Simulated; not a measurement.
# Zr3C2: one candidate structure

Where does Zr3C2 go from the start given, anti-tetradymite type (R-3m, No. 166)?

Program: an electronic-structure code. Level of theory: DFT r2SCAN, scalar-relativistic, plane waves, PAW. These are calculated values, not measurements.

### 1 The system as given

It takes space group R-3m (No. 166, trigonal). The conventional cell has a = 3.184 Å, b = 3.184 Å, c = 22.138 Å, α = 90.00°, β = 90.00°, γ = 120.00°. Around Zr (site symmetry -3m) lie 6 C at 2.36 Å. Around Zr (site symmetry 3m) lie 3 C at 2.23 Å. C (site symmetry 3m) has 6 Zr at 2.23 to 2.36 Å as nearest neighbours.

Coordinates:

```cif
data_structure
_symmetry_space_group_name_H-M 'P 1'
_symmetry_Int_Tables_number 1
_cell_length_a 7.6049
_cell_length_b 7.6049
_cell_length_c 7.6049
_cell_angle_alpha 24.166
_cell_angle_beta 24.166
_cell_angle_gamma 24.166
_cell_volume 64.78
loop_
_atom_site_label
_atom_site_type_symbol
_atom_site_fract_x
_atom_site_fract_y
_atom_site_fract_z
_atom_site_occupancy
Zr1 Zr 0.00000 0.00000 0.00000 1
Zr2 Zr 0.20950 0.20950 0.20950 1
Zr3 Zr 0.79050 0.79050 0.79050 1
C1 C 0.40000 0.40000 0.40000 1
C2 C 0.60000 0.60000 0.60000 1
```

### 2 Probe: one point at the start

input.yaml

```yaml
crystal:
  lattice:
    - [1.5919324627, 0.9191026358, 7.3794144812]
    - [-1.5919324627, 0.9191026358, 7.3794144812]
    - [0.0, -1.8382052717, 7.3794144812]
  atoms:
    - { symbol: Zr, position: [0.0, 0.0, 0.0] }
    - { symbol: Zr, position: [0.2095, 0.2095, 0.2095] }
    - { symbol: Zr, position: [0.7905, 0.7905, 0.7905] }
    - { symbol: C, position: [0.4, 0.4, 0.4] }
    - { symbol: C, position: [0.6, 0.6, 0.6] }
basis:
  ecutwfc: 500
kpoints:
  mp_grid: { grid: [6, 6, 6] }
hamiltonian:
  xc: r2scan
scf:
  occupations: { method: gaussian, width: 0.1 }
  lower_state_search: "off"
output:
  forces: true
  stress: true
  eigenvalues: true
```

The run is started by

```console
$ dft run input.yaml --threads 1 --pin off --max-ram 2560MiB --backend cpu --events-out ev --progress --plain --runs-dir out
```

Output, cut to the lines that bear on the results:

```text
[...]
SCF converged after 9 iterations
Free energy (F): -13090.098432 eV
[...]
E sigma→0 (E₀):  -13090.093421 eV
Entropy (-TS):   -0.010022 eV (-2.004 meV/atom)
Fermi energy:    17.439482 eV
[...]
--- Forces (eV/Å), atoms counted from 1 ---
  atom   1  Zr     0.00000000     0.00000000     0.00000000
  atom   2  Zr     0.00000000    -0.00000000     5.10542625
  atom   3  Zr     0.00000000     0.00000000    -5.10542625
  atom   4  C      0.00000000     0.00000000    -0.66657154
  atom   5  C      0.00000000    -0.00000000     0.66657154
[...]
--- Stress (GPa, compression-positive) ---
       27.485613       0.000000       0.000000
        0.000000      27.485613       0.000000
        0.000000       0.000000      18.826217
  P = ⅓ Tr σ = 24.5991 GPa (245.991 kbar)
--- Band table (eV; the first three rows and the last of 32) ---
  k-point 0: bands = ["-32.6956", "-32.3941", "-31.7405", "-10.6432", "-10.3172", "-9.6594", "-9.6594", "-9.4329", "-9.4329", "-8.8374", "-8.8374", "-8.8245", "5.4385", "7.1986", "11.6466", "13.3834", "14.4378", "14.4378", "15.9835", "15.9835", "17.2337", "18.5994", "18.5994", "18.8705", [...]
[...]
```

It took 8.8 s on 1 thread of Arm Neoverse V2, shared host; peak memory 0.5 GiB.

The probe gives pressure 24.6 GPa, largest force 5.11 eV/Å, gap on this mesh none (metal). Stress or forces are large, so a loose relaxation on a coarse mesh comes first.

### 3 Coarse relaxation

input.yaml: that of step 2 with these lines changed.

```diff
@@ -24 +24,6 @@
   eigenvalues: true
+relax:
+  adjacent_minimum: "off"
+  f_tol: 0.04
+  max_steps: 70
+  cell: { stress_tol: 0.4 }
```

The run is started by

```console
$ dft run input.yaml --threads 1 --pin off --max-ram 2560MiB --backend cpu --events-out ev --progress --plain --runs-dir out
```

Output:

```text
Warning: RAYON_NUM_THREADS=1 ignored (pool sized by the plan → 1); use --threads N
basis.fft_grid_basis auto: the FFT boxes are laid along the combinations [[1, 0, -1], [0, 1, -1], [0, 0, 1]] of the cell's own vectors, 3.184, 3.184 and 7.605 Å long. The dense box has 24×24×60 points. Along the cell's own vectors, as sized, it would have 60×60×60, 6.25 times as many. Of the 12 symmetry operations that the crystal satisfies within crystal.symmetry.tolerance (time reversal apart; of a slab, those that keep its plane) the dense box along the cell's own vectors carries 12, and the one as laid loses 8 of those. basis.fft_grid_basis: typed keeps the cell's own vectors: state it where this run's energies or levels are differenced outside the engine with another run's, or held beside a run that keeps those vectors.
Engine: dft, aarch64-unknown-linux-gnu
Pseudopotentials: kind: paw
Pseudopotential: Zr, paw, valence charge 12, recommended cutoff 500 eV (meta_gga), Zr.paw
Pseudopotential: C, paw, valence charge 4, recommended cutoff 500 eV (meta_gga), C.paw
Functional definition: r2SCAN
  parameter k0 = 0.174
  parameter k1 = 0.065
  parameter a1 = 4.9479
  exchange = r2scan_x(k0 = k0, k1 = k1, a1 = a1)
  correlation = r2scan_c
Crystal: 5 atoms, lattice volume = 64.783 Å³
Basis set: ecut = 500 eV, 1641 PW (Γ), FFT grids on a1−a3, a2−a3, a3, exchange–correlation on 96×96×240 points (64 copies of the dense FFT grid, shifted against one another)
Bands: 27, of which v1, the nominal top of the filled ones, is band 22 counted from 1 (21 counted from 0)
Symmetry: 12 space group operations
Space group: R-3m (ITA 166), of the structure as read, at distance tolerance 4.0e-5 Å
k-points: 32 of 216
Non-local potential: Zr, projectors of the file, l = 0: 3, l = 1: 2, l = 2: 2, l = 3: 2
Non-local potential: C, projectors of the file, l = 0: 2, l = 1: 2, l = 2: 1
PAW form: soft (Blöchl's): semilocal exchange-correlation on the pseudo side does not see the compensation charge
PAW frozen core: Zr, regenerated for the run's functional (the file was generated under x = pbe(κ = 0.804, μ = 0.2195149727645171), c = pbe(β = 0.06672455060314922))
PAW frozen core: C, regenerated for the run's functional (the file was generated under x = pbe(κ = 0.804, μ = 0.2195149727645171), c = pbe(β = 0.06672455060314922))
PAW one-centre angular grid: Zr, 590 points (default); XC on 160 Gauss nodes
PAW one-centre angular grid: C, 302 points (default); XC on 239 of its mesh's 2573 points in the sphere
Initial density: superposition of atomic densities (neutral atoms: chi_scale 0, normalization atom), corrected by the library's trained network
Initial wavefunctions: pseudopotential atomic-orbital guess
Functional: x = r2scan, c = r2scan; τ floored in thin density (d = 2e-4 eV/Å³)
SCF iter   1: F=-13089.627743 eV  HF=-13089.925895 eV  |F-HF|=2.98e-1  |Δ(HF+E_count)|=         —  Δρ=1.37e-2  dr2=5.66e-1  dr2_τ=2.82e-1  ethr=1.77e-3  ⟨swp⟩=4.4  Hψ=3794  notcnv=0
preconditioner: auto → Resta (q_TF=auto, 2.558 Å⁻¹)  ε∞=3.6  [insulator: Δε(μ)=0.139 eV  Ē_g=17.666 eV  σ=0.100 eV  W_gap=0.66  n_scr=24 (ndim 8)  ℏωp=28.4 eV  f_vac=0.000  D(μ)=1.30/eV (n_scr^D=4)  ε∞_Penn≈3.6]
SCF iter   2: F=-13089.757382 eV  HF=-13090.120820 eV  |F-HF|=3.63e-1  |Δ(HF+E_count)|=   1.95e-1  Δρ=1.05e-2  dr2=4.03e-1  dr2_τ=1.95e-2  ethr=1.29e-3  ⟨swp⟩=2.4  Hψ=1590  notcnv=0  defer=21
preconditioner: auto → Kerker (q_TF=auto, 2.558 Å⁻¹)  [metal: Δε(μ)=0.026 eV  Ē_g=17.681 eV  σ=0.100 eV  W_gap=0.14  n_scr=24 (ndim 8)  ℏωp=28.4 eV  f_vac=0.000  D(μ)=2.81/eV (n_scr^D=30)]
SCF iter   3: F=-13090.093587 eV  HF=-13090.093734 eV  |F-HF|=1.47e-4  |Δ(HF+E_count)|=   2.71e-2  Δρ=5.96e-3  dr2=1.66e-2  dr2_τ=5.31e-4  ethr=9.17e-4  ⟨swp⟩=2.0  Hψ=1247  notcnv=0  defer=21
SCF iter   4: F=-13090.092573 eV  HF=-13090.099335 eV  |F-HF|=6.76e-3  |Δ(HF+E_count)|=   5.60e-3  Δρ=1.98e-3  dr2=7.86e-3  dr2_τ=4.68e-4  ethr=3.78e-5  ⟨swp⟩=2.6  Hψ=1660  notcnv=0  defer=20
SCF iter   5: F=-13090.098026 eV  HF=-13090.098415 eV  |F-HF|=3.88e-4  |Δ(HF+E_count)|=   9.20e-4  Δρ=6.18e-4  dr2=6.19e-4  dr2_τ=2.21e-5  ethr=1.79e-5  ⟨swp⟩=2.0  Hψ=1153  notcnv=0  defer=20
SCF iter   6: F=-13090.098427 eV  HF=-13090.098421 eV  |F-HF|=5.52e-6  |Δ(HF+E_count)|=   6.26e-6  Δρ=1.68e-4  dr2=2.42e-5  dr2_τ=7.50e-7  ethr=1.41e-6  ⟨swp⟩=2.0  Hψ=1162  notcnv=0  defer=20
SCF iter   7: F=-13090.098432 eV  HF=-13090.098432 eV  |F-HF|=1.80e-7  |Δ(HF+E_count)|=   1.07e-5  Δρ=3.83e-5  dr2=1.01e-6  dr2_τ=6.46e-8  ethr=5.49e-8  ⟨swp⟩=2.1  Hψ=1277  notcnv=0  defer=20
SCF iter   8: F=-13090.098432 eV  HF=-13090.098432 eV  |F-HF|=1.21e-7  |Δ(HF+E_count)|=   4.56e-7  Δρ=1.30e-5  dr2=2.17e-7  dr2_τ=6.75e-9  ethr=2.29e-9  ⟨swp⟩=2.1  Hψ=1250  notcnv=0  defer=20
SCF iter   9: F=-13090.098432 eV  HF=-13090.098432 eV  |F-HF|=1.65e-8  |Δ(HF+E_count)|=   1.19e-8  Δρ=4.10e-6  dr2=2.45e-8  dr2_τ=4.74e-10  ethr=2.27e-10  ⟨swp⟩=7.2  Hψ=3110  notcnv=0
SCF 1 converged in 9 iterations: F = -13090.098432 eV  dr2 = 2.45e-8
relax step   1: F+E_penalty+E_count = -13090.09843226 eV  Δ(F+E_penalty+E_count) = +0.000e0 eV  max|allowed force component| = 5.105e0 eV/Å  Δτ_max = 0.0000 Å  P = +24.599 GPa  Ω = 64.783 Å³  (9 SCF iters, dr2 threshold 1.00e-7 eV, accepted)
Crystal: 5 atoms, lattice volume = 70.826 Å³
Basis set: ecut = 500 eV, 1791 PW (Γ), FFT grids on a1−a3, a2−a3, a3, exchange–correlation on 96×96×240 points (64 copies of the dense FFT grid, shifted against one another)
Initial density: handed on by an earlier stage of this run
Initial wavefunctions: those handed on with the density
SCF iter   1: F=-13084.481989 eV  HF=-13091.336954 eV  |F-HF|=6.85e0  |Δ(HF+E_count)|=         —  Δρ=3.87e-2  dr2=8.60e0  dr2_τ=5.19e0  ethr=3.10e-3  ⟨swp⟩=8.8  Hψ=4513  notcnv=0
preconditioner: auto → Kerker (q_TF=auto, 2.520 Å⁻¹)  [metal: Δε(μ)=0.044 eV  Ē_g=6.877 eV  σ=0.100 eV  W_gap=0.25  n_scr=24 (ndim 8)  ℏωp=19.7 eV  f_vac=0.000  D(μ)=3.00/eV (n_scr^D=30)]
SCF iter   2: F=-13091.140555 eV  HF=-13091.911126 eV  |F-HF|=7.71e-1  |Δ(HF+E_count)|=   5.74e-1  Δρ=1.40e-2  dr2=9.76e-1  dr2_τ=5.11e-2  ethr=3.10e-3  ⟨swp⟩=3.1  Hψ=1960  notcnv=0  defer=17
SCF iter   3: F=-13091.783097 eV  HF=-13091.931305 eV  |F-HF|=1.48e-1  |Δ(HF+E_count)|=   2.02e-2  Δρ=6.30e-3  dr2=1.77e-1  dr2_τ=1.36e-3  ethr=2.22e-3  ⟨swp⟩=2.2  Hψ=1270  notcnv=0  defer=13
SCF iter   4: F=-13091.911795 eV  HF=-13091.913315 eV  |F-HF|=1.52e-3  |Δ(HF+E_count)|=   1.80e-2  Δρ=1.82e-3  dr2=2.87e-3  dr2_τ=5.12e-4  ethr=4.02e-4  ⟨swp⟩=2.1  Hψ=1339  notcnv=0  defer=13
SCF iter   5: F=-13091.912809 eV  HF=-13091.913515 eV  |F-HF|=7.06e-4  |Δ(HF+E_count)|=   2.00e-4  Δρ=6.83e-4  dr2=1.09e-3  dr2_τ=7.11e-5  ethr=6.52e-6  ⟨swp⟩=2.2  Hψ=1441  notcnv=0  defer=10
SCF iter   6: F=-13091.913402 eV  HF=-13091.913474 eV  |F-HF|=7.27e-5  |Δ(HF+E_count)|=   4.09e-5  Δρ=2.37e-4  dr2=1.41e-4  dr2_τ=4.92e-6  ethr=2.47e-6  ⟨swp⟩=2.1  Hψ=1186  notcnv=0  defer=10
SCF iter   7: F=-13091.913480 eV  HF=-13091.913483 eV  |F-HF|=2.19e-6  |Δ(HF+E_count)|=   8.44e-6  Δρ=6.88e-5  dr2=7.52e-6  dr2_τ=1.17e-7  ethr=3.20e-7  ⟨swp⟩=2.0  Hψ=1120  notcnv=0  defer=10
SCF iter   8: F=-13091.913484 eV  HF=-13091.913484 eV  |F-HF|=5.48e-8  |Δ(HF+E_count)|=   1.13e-6  Δρ=9.92e-6  dr2=5.98e-8  dr2_τ=6.75e-9  ethr=1.14e-9  ⟨swp⟩=6.0  Hψ=4441  notcnv=0
the search or the solves at the SCF's close seem to have found levels that the self-consistency loop had missed (the run counts 1). By its estimate they hold under 1e-12 electrons; where the run keeps them, the occupations were computed again with them
SCF 2 converged in 8 iterations: F = -13091.913484 eV  dr2 = 5.98e-8
relax step   2: F+E_penalty+E_count = -13091.91348383 eV  Δ(F+E_penalty+E_count) = -1.815e0 eV  max|allowed force component| = 1.085e0 eV/Å  Δτ_max = 0.1949 Å  P = +11.935 GPa  Ω = 70.826 Å³  energy of the carried Pulay correction = -3.384e-3 eV  (8 SCF iters, dr2 threshold 5.00e-7 eV, accepted)
Crystal: 5 atoms, lattice volume = 76.630 Å³
Basis set: ecut = 500 eV, 1931 PW (Γ), FFT grids on a1−a3, a2−a3, a3, exchange–correlation on 96×96×240 points (64 copies of the dense FFT grid, shifted against one another)
iter 1 solved again at ethr=1.75e-3 eV; its pass at ethr=3.10e-3 eV (dr2=7.69e-1 eV) is discarded
SCF iter   1: F=-13091.742555 eV  HF=-13091.883080 eV  |F-HF|=1.41e-1  |Δ(HF+E_count)|=         —  Δρ=1.20e-2  dr2=7.75e-1  dr2_τ=9.93e-1  ethr=1.75e-3  ⟨swp⟩=1.0  Hψ=5409  notcnv=0
preconditioner: auto → Kerker (q_TF=auto, 2.487 Å⁻¹)  [metal: Δε(μ)=0.020 eV  Ē_g=6.424 eV  σ=0.100 eV  W_gap=0.11  n_scr=24 (ndim 8)  ℏωp=19.0 eV  f_vac=0.000  D(μ)=2.83/eV (n_scr^D=30)]
SCF iter   2: F=-13092.397979 eV  HF=-13092.437816 eV  |F-HF|=3.98e-2  |Δ(HF+E_count)|=   5.55e-1  Δρ=5.87e-3  dr2=6.59e-2  dr2_τ=5.75e-3  ethr=1.75e-3  ⟨swp⟩=2.2  Hψ=1255  notcnv=0
SCF iter   3: F=-13092.430094 eV  HF=-13092.439404 eV  |F-HF|=9.31e-3  |Δ(HF+E_count)|=   1.59e-3  Δρ=2.73e-3  dr2=1.47e-2  dr2_τ=6.98e-4  ethr=1.50e-4  ⟨swp⟩=1.7  Hψ=1322  notcnv=0
SCF iter   4: F=-13092.439115 eV  HF=-13092.439306 eV  |F-HF|=1.91e-4  |Δ(HF+E_count)|=   9.79e-5  Δρ=8.82e-4  dr2=8.99e-4  dr2_τ=1.66e-4  ethr=3.34e-5  ⟨swp⟩=2.2  Hψ=1204  notcnv=0
SCF iter   5: F=-13092.439393 eV  HF=-13092.439393 eV  |F-HF|=6.62e-7  |Δ(HF+E_count)|=   8.76e-5  Δρ=2.95e-4  dr2=7.29e-5  dr2_τ=4.19e-6  ethr=2.04e-6  ⟨swp⟩=2.1  Hψ=1317  notcnv=0
SCF iter   6: F=-13092.439412 eV  HF=-13092.439412 eV  |F-HF|=1.77e-7  |Δ(HF+E_count)|=   1.86e-5  Δρ=6.83e-5  dr2=4.50e-6  dr2_τ=3.64e-7  ethr=1.66e-7  ⟨swp⟩=2.2  Hψ=1210  notcnv=0
SCF iter   7: F=-13092.439413 eV  HF=-13092.439413 eV  |F-HF|=4.18e-8  |Δ(HF+E_count)|=   1.19e-6  Δρ=1.80e-5  dr2=3.59e-7  dr2_τ=1.17e-8  ethr=1.14e-9  ⟨swp⟩=8.2  Hψ=4226  notcnv=0
SCF 3 converged in 7 iterations: F = -13092.439413 eV  dr2 = 3.59e-7
relax step   3: F+E_penalty+E_count = -13092.43941298 eV  Δ(F+E_penalty+E_count) = -5.259e-1 eV  max|allowed force component| = 1.130e0 eV/Å  Δτ_max = 0.0729 Å  P = +0.288 GPa  Ω = 76.630 Å³  energy of the carried Pulay correction = -6.363e-3 eV  (7 SCF iters, dr2 threshold 5.00e-7 eV, accepted)
[... 12 lines left out ...]
relax step   4: F+E_penalty+E_count = -13092.62189310 eV  Δ(F+E_penalty+E_count) = -1.825e-1 eV  max|allowed force component| = 1.611e-1 eV/Å  Δτ_max = 0.1233 Å  P = -1.109 GPa  Ω = 79.374 Å³  energy of the carried Pulay correction = -7.689e-3 eV  (8 SCF iters, dr2 threshold 5.00e-7 eV, accepted)
[... 11 lines left out ...]
relax step   5: F+E_penalty+E_count = -13092.63193311 eV  Δ(F+E_penalty+E_count) = -1.004e-2 eV  max|allowed force component| = 6.585e-2 eV/Å  Δτ_max = 0.0145 Å  P = -0.435 GPa  Ω = 78.797 Å³  energy of the carried Pulay correction = -7.414e-3 eV  (6 SCF iters, dr2 threshold 5.00e-7 eV, accepted)
[... 10 lines left out ...]
relax step   6: F+E_penalty+E_count = -13092.63278861 eV  Δ(F+E_penalty+E_count) = -8.555e-4 eV  max|allowed force component| = 1.581e-3 eV/Å  Δτ_max = 0.0044 Å  P = -0.042 GPa  Ω = 78.635 Å³  energy of the carried Pulay correction = -7.337e-3 eV  (5 SCF iters, dr2 threshold 5.00e-7 eV, accepted)
Basis set: ecut = 500 eV, 1985 PW (Γ), FFT grids on a1−a3, a2−a3, a3, exchange–correlation on 100×100×256 points (64 copies of the dense FFT grid, shifted against one another)
Initial wavefunctions: pseudopotential atomic-orbital guess (no wavefunctions were taken with the density)
iter 1 solved again at ethr=5.12e-8 eV; its pass at ethr=3.10e-3 eV (dr2=2.25e-5 eV) is discarded
SCF iter   1: F=-13092.642925 eV  HF=-13092.642835 eV  |F-HF|=9.01e-5  |Δ(HF+E_count)|=         —  Δρ=6.39e-4  dr2=3.68e-5  dr2_τ=3.14e-4  ethr=5.12e-8  ⟨swp⟩=3.3  Hψ=6298  notcnv=0
preconditioner: auto → Kerker (q_TF=auto, 2.477 Å⁻¹)  [metal: Δε(μ)=0.047 eV  Ē_g=6.412 eV  σ=0.100 eV  W_gap=0.26  n_scr=24 (ndim 8)  ℏωp=18.7 eV  f_vac=0.000  D(μ)=3.83/eV (n_scr^D=36)]
SCF iter   2: F=-13092.642929 eV  HF=-13092.642910 eV  |F-HF|=1.95e-5  |Δ(HF+E_count)|=   7.43e-5  Δρ=3.44e-4  dr2=1.07e-5  dr2_τ=1.48e-5  ethr=5.12e-8  ⟨swp⟩=2.1  Hψ=1556  notcnv=0
SCF iter   3: F=-13092.642930 eV  HF=-13092.642930 eV  |F-HF|=5.00e-8  |Δ(HF+E_count)|=   2.04e-5  Δρ=1.32e-5  dr2=1.20e-7  dr2_τ=6.39e-8  ethr=2.44e-8  ⟨swp⟩=2.9  Hψ=1885  notcnv=0
SCF iter   4: F=-13092.642931 eV  HF=-13092.642931 eV  |F-HF|=8.28e-9  |Δ(HF+E_count)|=   1.33e-6  Δρ=4.57e-6  dr2=1.55e-8  dr2_τ=2.62e-9  ethr=2.74e-10  ⟨swp⟩=2.0  Hψ=1218  notcnv=0
SCF iter   5: F=-13092.642931 eV  HF=-13092.642931 eV  |F-HF|=6.08e-10  |Δ(HF+E_count)|=   1.34e-8  Δρ=1.42e-6  dr2=3.20e-9  dr2_τ=9.62e-11  ethr=7.27e-12  ⟨swp⟩=4.5  Hψ=3264  notcnv=0
SCF iter   6: F=-13092.642931 eV  HF=-13092.642931 eV  |F-HF|=1.15e-10  |Δ(HF+E_count)|=  5.86e-10  Δρ=2.81e-7  dr2=1.97e-10  dr2_τ=8.58e-12  ethr=7.27e-12  ⟨swp⟩=4.0  Hψ=2667  notcnv=0
SCF 7 converged in 6 iterations: F = -13092.642931 eV  dr2 = 1.97e-10
relax step   7: F+E_penalty+E_count = -13092.64293132 eV  Δ(F+E_penalty+E_count) = -1.014e-2 eV  max|allowed force component| = 1.473e-3 eV/Å  Δτ_max = 0.0000 Å  P = +0.027 GPa  Ω = 78.635 Å³  stress off target by 6.64e-2 GPa  SCF on the basis re-selected at this cell (its energy is not comparable with the rows above)  (6 SCF iters)
basis re-selected at this cell: Δ(F+E_penalty+E_count) = -1.014e-2 eV, ΔP = +0.069 GPa vs the last step (what re-selecting the basis moved, of the pressure what is left beyond the Pulay correction that the steps carried, after the strain that the cell walked since its last selection, with what the two solves' SCF thresholds leave and, on support functions, any second-order correction that the steps lacked; it is no measure of the basis error at this ecutwfc). The dense FFT grid was sized anew with the basis: this SCF ran on 25×25×64 points, the steps before it on 24×24×60, so part of this shift can come from that change (see relax.cell in the input reference). This SCF's stress stands 6.64e-2 GPa from its target on what of the cell is left free (relax.cell.stress_tol is 4.00e-1 GPa) and its largest allowed force component is 1.47e-3 eV/Å (relax.f_tol is 4.00e-2 eV/Å): within both
SCF converged after 6 iterations
Free energy (F): -13092.642931 eV
Harris-Foulkes:  -13092.642931 eV  (|F-HF|=1.15e-10)
Internal energy: -13092.623762 eV  (E = F + TS)
E sigma→0 (E₀):  -13092.633347 eV
Entropy (-TS):   -0.019169 eV (-3.834 meV/atom)
Fermi energy:    14.012696 eV
--- Per-component energies (eV) ---
  E_band       = -264.310198
  E_kinetic    = 1175.467258
  E_local      = -2113.981222  (includes V_loc(G=0)·N_el)
  E_nonlocal   = 286.413467
  E_hartree    = 681.486726
  E_xc         = -564.242363
  E_vxc        = -766.407904  (∫ρ·V_xc dr)
  E_paw        = -9112.004065  (= ΣΔE_a)
  E_vpaw       = -252.541190  (= ΣTr[D̂ρ^β])
  E_aug_tail   = 0.000038  (compensation charges beyond the density's cutoff)
  E_vtau       = 43.766123  (kinetic-family band-sum trace: ∫τ·v_τ [+ j·A + Jᵃ·Aᵃ] dr)
  E_ewald      = -3445.219828
  E_core_change = -0.543772  (= ΣΔE_core)
  E_smearing   = -0.019169  (= −TS)
  E_closure    = 0.000000  (closes the sum)
  Σ components = -13092.642931   (vs F -13092.642931, Δ=0.00e0)
--- Forces (eV/Å), atoms counted from 1 ---
  atom   1  Zr    -0.00000000     0.00000000     0.00000000
  atom   2  Zr     0.00000000    -0.00000000     0.00147265
  atom   3  Zr     0.00000000     0.00000000    -0.00147265
  atom   4  C      0.00000000    -0.00000000     0.00054130
  atom   5  C      0.00000000     0.00000000    -0.00054130
  max |Σ_I F_I| component: 1.08e-19 eV/Å
--- Stress (GPa, compression-positive) ---
        0.007058       0.000000       0.000000
        0.000000       0.007058      -0.000000
        0.000000      -0.000000       0.066445
  P = ⅓ Tr σ = 0.0269 GPa (0.269 kbar)
--- Band table (eV; the first three rows and the last of 32) ---
  k-point 0: bands = ["-36.2378", "-36.1936", "-36.0810", "-13.9506", "-13.7891", "-13.3008", "-13.3008", "-13.2904", "-13.2904", "-13.1980", "-13.1769", "-13.1769", "2.2606", "3.6648", "8.4774", "10.8765", "10.8765", "10.9846", "12.1594", "12.1594", "12.2126", "15.1664", "15.2418", "15.2418", "16.4412", "16.4412", "16.4552"]
  k-point 1: bands = ["-36.2164", "-36.1792", "-36.0683", "-13.9194", "-13.7683", "-13.4480", "-13.4381", "-13.3469", "-13.3294", "-13.3023", "-13.2145", "-13.1943", "2.6682", "3.6405", "9.1252", "10.3743", "10.7225", "11.0943", "11.5573", "12.0408", "12.7042", "13.9869", "14.8448", "15.6508", "15.7784", "16.2496", "16.8834"]
  k-point 2: bands = ["-36.1719", "-36.1507", "-36.0436", "-13.9351", "-13.8215", "-13.7471", "-13.6119", "-13.4364", "-13.4310", "-13.4071", "-13.2697", "-13.2351", "3.2611", "3.6964", "9.3338", "10.1854", "10.9043", "11.1161", "11.2956", "12.1060", "12.6627", "13.0586", "14.2270", "15.9589", "16.8580", "17.0940", "17.4016"]
  k-point 31: bands = ["-36.2195", "-36.2156", "-36.0773", "-14.0683", "-13.5591", "-13.3128", "-13.3128", "-13.3114", "-13.2755", "-13.2755", "-13.1797", "-13.1797", "2.3594", "3.5181", "8.7171", "10.4183", "10.9266", "10.9266", "12.0585", "12.0585", "12.8982", "14.7123", "15.0290", "15.0290", "16.8530", "16.8530", "16.9545"]
--- Relaxed structure (6 steps of the walk, 6 accepted, 1 SCFs on fresh bases) ---
  F+E_penalty+E_count = -13092.64293132 eV   max|allowed force component| = 1.473e-3 eV/Å   (the final SCF, on the basis selected at the relaxed cell)
  cell:  # Å, volume = 78.6351 Å³
    - [1.6719047080369769, 0.9652746332262102, 8.120877123665737]
    - [-1.6719047080369769, 0.9652746332262102, 8.120877123665737]
    - [1.9359633736921696e-33, -1.9305492665074437, 8.120877123659197]
  atoms:
    - { symbol: Zr, position: [-3.7612165148434874e-19, -3.7612165148434874e-19, -3.761216514463092e-19] }
    - { symbol: Zr, position: [0.22651998062556042, 0.22651998062556042, 0.22651998062556042] }
    - { symbol: Zr, position: [0.7734800193744397, 0.7734800193744397, 0.7734800193744399] }
    - { symbol: C, position: [0.39126892563215326, 0.39126892563215326, 0.3912689256321534] }
    - { symbol: C, position: [0.6087310743678468, 0.6087310743678468, 0.6087310743678469] }
```

Wall time 61 s (1 thread of Arm Neoverse V2, shared host); peak memory 0.56 GiB.

Step by step:

```
step  energy from step 1 (eV/cell)  largest force component (eV/Å)  pressure (GPa)  volume (Å³)
   1                        0.0000                          5.1054           24.60        64.78
   2                       -1.8151                          1.0849           11.93        70.83
   3                       -2.3410                          1.1302            0.29        76.63
   4                       -2.5235                          0.1611           -1.11        79.37
   5                       -2.5335                          0.0658           -0.44        78.80
   6                       -2.5344                          0.0016           -0.04        78.64
   7                       -2.5445                          0.0015            0.03        78.64
```

Step 1 is the start. Step 7 repeats the geometry before it on a plane-wave basis chosen anew for that cell, so its energy need not be comparable with the rows above.

Lengths and angles in the start's conventional setting:

|  | before | after | change |
| --- | --- | --- | --- |
| a (Å) | 3.184 | 3.344 | +5.0 % |
| b (Å) | 3.184 | 3.344 | +5.0 % |
| c (Å) | 22.138 | 24.363 | +10.0 % |
| volume (Å³/atom) | 12.96 | 15.73 | +21.4 % |
| shortest distance (Å) | 2.232 | 2.268 | +1.6 % |
| space group (0.01 Å) | R-3m | R-3m | same |

Forces and stress were held to the start's 12 operations: a distortion of lower symmetry was not tested.

(Continued in part 2 of 2.)
